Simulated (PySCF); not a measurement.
# C2H2BFO2: core binding energies at several levels of theory, part 2 of 4

PySCF 2.14.0. Atoms count from 0. Earlier steps stand in the parts before.

## Step 5: Core-electron binding energies: PBE0, X2C

The job: settings as JSON, then the geometry in Å.

```
{"job": {"kind": "xps", "xc": "PBE0"}, "charge": 0, "multiplicity": 1}
F     -1.152577    -0.921537     1.743815
C     -0.506086    -0.381952     0.750647
C     -0.644206     0.803736     0.141294
O      0.301826     0.872538    -0.855370
B      0.993194    -0.306459    -0.808781
O      0.487006    -1.105796     0.205311
H     -1.323978     1.634357     0.300857
H      1.896375    -0.615590    -1.525339
```

Method: delta-SCF UKS PBE0, pcX-2 on the ionised atom, pcseg-1 elsewhere, spin-free X2C.

Standard output:

```text
ground state, core basis on atom 0 (F), 125 functions
  cycle   1  E = -352.34856873  |g| = 7.42e-01
  cycle   2  E = -352.21657137  |g| = 1.14e+00
  cycle   3  E = -352.44457718  |g| = 9.07e-02
  cycle   4  E = -352.44543464  |g| = 6.44e-02
  cycle   5  E = -352.44618378  |g| = 1.01e-02
  cycle   6  E = -352.44620141  |g| = 5.43e-03
  cycle   7  E = -352.44620706  |g| = 5.38e-04
  cycle   8  E = -352.44620697  |g| = 2.10e-04
  E(ground) = -352.44623210 Eh
hole in F 1s of atom 0
  cycle   1  E = -326.06196118  |g| = 2.59e+00
  cycle   2  E = -326.03409536  |g| = 2.07e+00
  cycle   3  E = -326.85726673  |g| = 4.88e-01
  cycle   4  E = -326.87782111  |g| = 4.24e-01
  cycle   5  E = -326.95650353  |g| = 5.81e-02
  cycle   6  E = -326.95750851  |g| = 2.65e-02
  cycle   7  E = -326.95775520  |g| = 4.73e-03
  cycle   8  E = -326.95776389  |g| = 1.49e-03
  cycle   9  E = -326.95776551  |g| = 6.47e-04
  cycle  10  E = -326.95776607  |g| = 1.18e-04
  E(ion) = -326.95775007 Eh   <S^2> = 0.7552   hole on atom = 1.000   binding energy = 693.577 eV
ground state, core basis on atom 1 (C), 125 functions
  cycle   1  E = -352.40380041  |g| = 1.03e-01
  cycle   2  E = -352.40254976  |g| = 1.23e-01
  cycle   3  E = -352.40493519  |g| = 1.38e-02
  cycle   4  E = -352.40496044  |g| = 5.06e-03
  cycle   5  E = -352.40496623  |g| = 4.51e-04
  E(ground) = -352.40489394 Eh
hole in C 1s of atom 1
  cycle   1  E = -341.03295156  |g| = 1.52e+00
  cycle   2  E = -340.19170717  |g| = 2.03e+00
  cycle   3  E = -341.51680833  |g| = 4.24e-01
  cycle   4  E = -341.55920596  |g| = 2.68e-01
  cycle   5  E = -341.58439503  |g| = 7.00e-02
  cycle   6  E = -341.58606830  |g| = 1.73e-02
  cycle   7  E = -341.58621206  |g| = 6.54e-03
  cycle   8  E = -341.58625613  |g| = 3.93e-03
  cycle   9  E = -341.58628815  |g| = 2.33e-03
  cycle  10  E = -341.58630216  |g| = 1.19e-03
  cycle  11  E = -341.58630440  |g| = 6.82e-04
  cycle  12  E = -341.58630541  |g| = 2.17e-04
  E(ion) = -341.58624320 Eh   <S^2> = 0.7854   hole on atom = 1.000   binding energy = 294.390 eV
ground state, core basis on atom 2 (C), 125 functions
  cycle   1  E = -352.39988323  |g| = 6.47e-02
  cycle   2  E = -352.39958183  |g| = 4.65e-02
  cycle   3  E = -352.39984631  |g| = 3.18e-02
  cycle   4  E = -352.40007882  |g| = 7.46e-03
  cycle   5  E = -352.40008916  |g| = 4.84e-04
  E(ground) = -352.39995346 Eh
hole in C 1s of atom 2
  cycle   1  E = -341.11025138  |g| = 1.52e+00
  cycle   2  E = -340.43209599  |g| = 1.87e+00
  cycle   3  E = -341.60500240  |g| = 3.95e-01
  cycle   4  E = -341.64891489  |g| = 2.28e-01
  cycle   5  E = -341.66659573  |g| = 5.86e-02
  cycle   6  E = -341.66780746  |g| = 1.58e-02
  cycle   7  E = -341.66790653  |g| = 5.55e-03
  cycle   8  E = -341.66792700  |g| = 2.75e-03
  cycle   9  E = -341.66793825  |g| = 1.40e-03
  cycle  10  E = -341.66794023  |g| = 5.53e-04
  cycle  11  E = -341.66794137  |g| = 3.57e-04
  E(ion) = -341.66785267 Eh   <S^2> = 0.7724   hole on atom = 1.000   binding energy = 292.035 eV
ground state, core basis on atom 3 (O), 125 functions
  cycle   1  E = -352.42392386  |g| = 9.26e-02
  cycle   2  E = -352.42369678  |g| = 4.90e-02
  cycle   3  E = -352.42375896  |g| = 4.59e-02
  cycle   4  E = -352.42410526  |g| = 5.67e-03
  cycle   5  E = -352.42411294  |g| = 9.08e-04
  cycle   6  E = -352.42411348  |g| = 2.26e-04
  E(ground) = -352.42414664 Eh
hole in O 1s of atom 3
  cycle   1  E = -331.79037537  |g| = 2.24e+00
  cycle   2  E = -331.47153487  |g| = 2.11e+00
  cycle   3  E = -332.53250402  |g| = 4.33e-01
  cycle   4  E = -332.55531435  |g| = 3.29e-01
  cycle   5  E = -332.60258138  |g| = 4.19e-02
  cycle   6  E = -332.60311690  |g| = 1.57e-02
  cycle   7  E = -332.60320245  |g| = 4.90e-03
  cycle   8  E = -332.60321204  |g| = 1.25e-03
  cycle   9  E = -332.60321391  |g| = 5.00e-04
  cycle  10  E = -332.60321301  |g| = 2.82e-04
  E(ion) = -332.60326316 Eh   <S^2> = 0.7585   hole on atom = 1.000   binding energy = 539.354 eV
ground state, core basis on atom 4 (B), 125 functions
  cycle   1  E = -352.39341489  |g| = 7.63e-02
  cycle   2  E = -352.39224681  |g| = 1.01e-01
  cycle   3  E = -352.39404977  |g| = 1.75e-02
  cycle   4  E = -352.39408897  |g| = 1.06e-02
  cycle   5  E = -352.39411472  |g| = 1.14e-03
  cycle   6  E = -352.39411368  |g| = 1.97e-04
  E(ground) = -352.39425190 Eh
hole in B 1s of atom 4
  cycle   1  E = -344.73767873  |g| = 1.18e+00
  cycle   2  E = -343.86325761  |g| = 1.64e+00
  cycle   3  E = -345.02354112  |g| = 4.59e-01
  cycle   4  E = -345.13013404  |g| = 1.40e-01
  cycle   5  E = -345.13759342  |g| = 7.67e-02
  cycle   6  E = -345.13980469  |g| = 2.19e-02
  cycle   7  E = -345.14007389  |g| = 1.17e-02
  cycle   8  E = -345.14018482  |g| = 5.50e-03
  cycle   9  E = -345.14031790  |g| = 3.12e-03
  cycle  10  E = -345.14038765  |g| = 1.03e-03
  cycle  11  E = -345.14039108  |g| = 5.77e-04
  cycle  12  E = -345.14039154  |g| = 2.00e-04
  E(ion) = -345.14053324 Eh   <S^2> = 0.8336   hole on atom = 1.000   binding energy = 197.384 eV
ground state, core basis on atom 5 (O), 125 functions
  cycle   1  E = -352.42391670  |g| = 9.23e-02
  cycle   2  E = -352.42361883  |g| = 5.00e-02
  cycle   3  E = -352.42355038  |g| = 5.29e-02
  cycle   4  E = -352.42407730  |g| = 4.54e-03
  cycle   5  E = -352.42408118  |g| = 8.90e-04
  cycle   6  E = -352.42408219  |g| = 1.24e-04
  E(ground) = -352.42423502 Eh
hole in O 1s of atom 5
  cycle   1  E = -331.77970476  |g| = 2.24e+00
  cycle   2  E = -331.40688424  |g| = 2.15e+00
  cycle   3  E = -332.49729812  |g| = 4.90e-01
  cycle   4  E = -332.52843559  |g| = 3.78e-01
  cycle   5  E = -332.59018562  |g| = 5.62e-02
  cycle   6  E = -332.59111995  |g| = 2.40e-02
  cycle   7  E = -332.59130021  |g| = 4.64e-03
  cycle   8  E = -332.59130909  |g| = 1.20e-03
  cycle   9  E = -332.59131011  |g| = 4.21e-04
  E(ion) = -332.59142204 Eh   <S^2> = 0.7582   hole on atom = 1.000   binding energy = 539.678 eV
```

Run time: 26 s. Hardware: 1 thread of Arm Neoverse V1, shared host; peak memory 0.47 GiB.

Binding energies by hole, beside the orbital energy of the ground state; the difference holds orbital relaxation and, for a density functional, its self-interaction error:

| hole | stands for | environment | ΔSCF (eV) | −ε (eV) | ⟨S²⟩ |
| --- | --- | --- | --- | --- | --- |
| F1s on F0 | F0 | vinylic fluorine | 693.58 | 676.2 | 0.755 |
| C1s on C1 | C1 | alkene carbon bearing oxygen bonded to F | 294.39 | 282.5 | 0.785 |
| C1s on C2 | C2 | alkene carbon bearing oxygen | 292.04 | 280.2 | 0.772 |
| O1s on O3 | O3 | oxygen bonded to C, B, in a 5-membered ring | 539.35 | 524.7 | 0.758 |
| B1s on B4 | B4 | boron bonded to 2 O, H, in a 5-membered ring | 197.38 | 186.2 | 0.834 |
| O1s on O5 | O5 | oxygen bonded to C, B, in a 5-membered ring | 539.68 | 524.9 | 0.758 |

## Step 6: X-ray photoelectron lines: PBE, X2C

Same as in step 5 but for these lines:

```diff
@@ -1,2 +1,2 @@
-{"job": {"kind": "xps", "xc": "PBE0"}, "charge": 0, "multiplicity": 1}
+{"job": {"kind": "xps", "xc": "PBE"}, "charge": 0, "multiplicity": 1}
 F     -1.152577    -0.921537     1.743815
```

Method: delta-SCF UKS PBE, pcX-2 on the ionised atom, pcseg-1 elsewhere, spin-free X2C.

Standard output:

```text
ground state, core basis on atom 0 (F), 125 functions
  cycle   1  E = -352.33623260  |g| = 8.00e-01
  cycle   2  E = -351.93076124  |g| = 1.66e+00
  cycle   3  E = -352.44122277  |g| = 2.11e-01
  cycle   4  E = -352.44766126  |g| = 1.14e-01
  cycle   5  E = -352.44980572  |g| = 4.06e-02
  cycle   6  E = -352.45015022  |g| = 1.39e-02
  cycle   7  E = -352.45018989  |g| = 3.25e-03
  cycle   8  E = -352.45019262  |g| = 6.45e-04
  cycle   9  E = -352.45019194  |g| = 2.27e-04
  E(ground) = -352.45019965 Eh
hole in F 1s of atom 0
  cycle   1  E = -326.07359341  |g| = 2.61e+00
  cycle   2  E = -324.37912473  |g| = 2.90e+00
  cycle   3  E = -326.11186209  |g| = 1.26e+00
  cycle   4  E = -326.69797076  |g| = 7.90e-01
  cycle   5  E = -326.92280096  |g| = 3.44e-01
  cycle   6  E = -326.96686846  |g| = 1.27e-01
  cycle   7  E = -326.97208016  |g| = 4.96e-02
  cycle   8  E = -326.97301518  |g| = 9.96e-03
  cycle   9  E = -326.97304493  |g| = 5.48e-03
  cycle  10  E = -326.97305985  |g| = 1.01e-03
  cycle  11  E = -326.97305940  |g| = 1.77e-04
  E(ion) = -326.97300931 Eh   <S^2> = 0.7542   hole on atom = 1.000   binding energy = 693.270 eV
ground state, core basis on atom 1 (C), 125 functions
  cycle   1  E = -352.40731563  |g| = 1.14e-01
  cycle   2  E = -352.40379906  |g| = 1.71e-01
  cycle   3  E = -352.40846183  |g| = 2.68e-02
  cycle   4  E = -352.40852979  |g| = 1.67e-02
  cycle   5  E = -352.40858404  |g| = 1.77e-03
  cycle   6  E = -352.40858389  |g| = 6.17e-04
  cycle   7  E = -352.40858508  |g| = 7.22e-05
  E(ground) = -352.40847241 Eh
hole in C 1s of atom 1
  cycle   1  E = -341.05806306  |g| = 1.53e+00
  cycle   2  E = -338.87562152  |g| = 2.76e+00
  cycle   3  E = -341.45702294  |g| = 6.05e-01
  cycle   4  E = -341.42603197  |g| = 6.78e-01
  cycle   5  E = -341.60415144  |g| = 1.33e-01
  cycle   6  E = -341.60983649  |g| = 4.84e-02
  cycle   7  E = -341.61048787  |g| = 2.51e-02
  cycle   8  E = -341.61077715  |g| = 5.95e-03
  cycle   9  E = -341.61078981  |g| = 3.14e-03
  cycle  10  E = -341.61079428  |g| = 6.35e-04
  cycle  11  E = -341.61079466  |g| = 4.24e-04
  E(ion) = -341.61069803 Eh   <S^2> = 0.7700   hole on atom = 1.000   binding energy = 293.822 eV
ground state, core basis on atom 2 (C), 125 functions
  cycle   1  E = -352.40394881  |g| = 7.90e-02
  cycle   2  E = -352.40277958  |g| = 7.62e-02
  cycle   3  E = -352.40314965  |g| = 6.42e-02
  cycle   4  E = -352.40412523  |g| = 2.17e-02
  cycle   5  E = -352.40421185  |g| = 1.76e-03
  cycle   6  E = -352.40421347  |g| = 7.78e-04
  cycle   7  E = -352.40421250  |g| = 1.12e-04
  E(ground) = -352.40401882 Eh
hole in C 1s of atom 2
  cycle   1  E = -341.13212413  |g| = 1.53e+00
  cycle   2  E = -339.29696782  |g| = 2.53e+00
  cycle   3  E = -341.53445592  |g| = 6.06e-01
  cycle   4  E = -341.56785898  |g| = 5.63e-01
  cycle   5  E = -341.68295232  |g| = 1.34e-01
  cycle   6  E = -341.68914103  |g| = 5.01e-02
  cycle   7  E = -341.68992184  |g| = 1.58e-02
  cycle   8  E = -341.69002384  |g| = 3.09e-03
  cycle   9  E = -341.69002813  |g| = 9.34e-04
  cycle  10  E = -341.69002868  |g| = 4.53e-04
  E(ion) = -341.68989132 Eh   <S^2> = 0.7654   hole on atom = 1.000   binding energy = 291.546 eV
ground state, core basis on atom 3 (O), 125 functions
  cycle   1  E = -352.42763818  |g| = 1.16e-01
  cycle   2  E = -352.42655099  |g| = 8.81e-02
  cycle   3  E = -352.42639185  |g| = 9.26e-02
  cycle   4  E = -352.42781232  |g| = 1.97e-02
  cycle   5  E = -352.42790756  |g| = 1.95e-03
  cycle   6  E = -352.42790787  |g| = 6.92e-04
  cycle   7  E = -352.42790876  |g| = 9.00e-05
  E(ground) = -352.42793765 Eh
hole in O 1s of atom 3
  cycle   1  E = -331.80436496  |g| = 2.25e+00
  cycle   2  E = -330.76213640  |g| = 2.60e+00
  cycle   3  E = -332.32590694  |g| = 8.10e-01
  cycle   4  E = -332.38063487  |g| = 7.16e-01
  cycle   5  E = -332.61393082  |g| = 1.10e-01
  cycle   6  E = -332.61608109  |g| = 7.72e-02
  cycle   7  E = -332.61815237  |g| = 2.01e-02
  cycle   8  E = -332.61831654  |g| = 4.92e-03
  cycle   9  E = -332.61832752  |g| = 1.55e-03
  cycle  10  E = -332.61832754  |g| = 4.17e-04
  E(ion) = -332.61836186 Eh   <S^2> = 0.7568   hole on atom = 1.000   binding energy = 539.046 eV
ground state, core basis on atom 4 (B), 125 functions
  cycle   1  E = -352.39801174  |g| = 8.69e-02
  cycle   2  E = -352.39446578  |g| = 1.51e-01
  cycle   3  E = -352.39856375  |g| = 3.51e-02
  cycle   4  E = -352.39864390  |g| = 2.85e-02
  cycle   5  E = -352.39883979  |g| = 3.08e-03
  cycle   6  E = -352.39884219  |g| = 7.24e-04
  cycle   7  E = -352.39884151  |g| = 1.72e-04
  E(ground) = -352.39900165 Eh
hole in B 1s of atom 4
  cycle   1  E = -344.75951964  |g| = 1.18e+00
  cycle   2  E = -343.12340120  |g| = 2.06e+00
  cycle   3  E = -344.98782688  |g| = 5.85e-01
  cycle   4  E = -345.12532317  |g| = 3.09e-01
  cycle   5  E = -345.15954515  |g| = 1.58e-01
  cycle   6  E = -345.16829563  |g| = 4.31e-02
  cycle   7  E = -345.16867761  |g| = 3.29e-02
  cycle   8  E = -345.16909797  |g| = 4.59e-03
  cycle   9  E = -345.16911251  |g| = 1.92e-03
  cycle  10  E = -345.16911541  |g| = 1.85e-03
  cycle  11  E = -345.16911883  |g| = 4.33e-04
  E(ion) = -345.16928681 Eh   <S^2> = 0.8018   hole on atom = 1.000   binding energy = 196.731 eV
ground state, core basis on atom 5 (O), 125 functions
  cycle   1  E = -352.42751974  |g| = 1.16e-01
  cycle   2  E = -352.42622883  |g| = 8.99e-02
  cycle   3  E = -352.42549899  |g| = 1.06e-01
  cycle   4  E = -352.42770985  |g| = 1.79e-02
  cycle   5  E = -352.42778504  |g| = 2.44e-03
  cycle   6  E = -352.42778528  |g| = 4.89e-04
  E(ground) = -352.42794150 Eh
hole in O 1s of atom 5
  cycle   1  E = -331.79476775  |g| = 2.25e+00
  cycle   2  E = -330.64451561  |g| = 2.66e+00
  cycle   3  E = -332.28116588  |g| = 8.57e-01
  cycle   4  E = -332.35246337  |g| = 7.41e-01
  cycle   5  E = -332.59501198  |g| = 1.89e-01
  cycle   6  E = -332.60502258  |g| = 8.94e-02
  cycle   7  E = -332.60762155  |g| = 1.74e-02
  cycle   8  E = -332.60773346  |g| = 5.79e-03
  cycle   9  E = -332.60774675  |g| = 2.42e-03
  cycle  10  E = -332.60774963  |g| = 4.91e-04
  E(ion) = -332.60787368 Eh   <S^2> = 0.7566   hole on atom = 1.000   binding energy = 539.332 eV
```

Wall time 15 s (1 thread of Arm Neoverse V1, shared host); peak memory 0.47 GiB.

The holes in one table. −ε is the ground-state orbital energy:

| hole | stands for | environment | ΔSCF (eV) | −ε (eV) | ⟨S²⟩ |
| --- | --- | --- | --- | --- | --- |
| F1s on F0 | F0 | vinylic fluorine | 693.27 | 662.1 | 0.754 |
| C1s on C1 | C1 | alkene carbon bearing oxygen bonded to F | 293.82 | 273.0 | 0.770 |
| C1s on C2 | C2 | alkene carbon bearing oxygen | 291.55 | 270.8 | 0.765 |
| O1s on O3 | O3 | oxygen bonded to C, B, in a 5-membered ring | 539.05 | 512.2 | 0.757 |
| B1s on B4 | B4 | boron bonded to 2 O, H, in a 5-membered ring | 196.73 | 178.5 | 0.802 |
| O1s on O5 | O5 | oxygen bonded to C, B, in a 5-membered ring | 539.33 | 512.4 | 0.757 |

(Continued in part 3 of 4.)
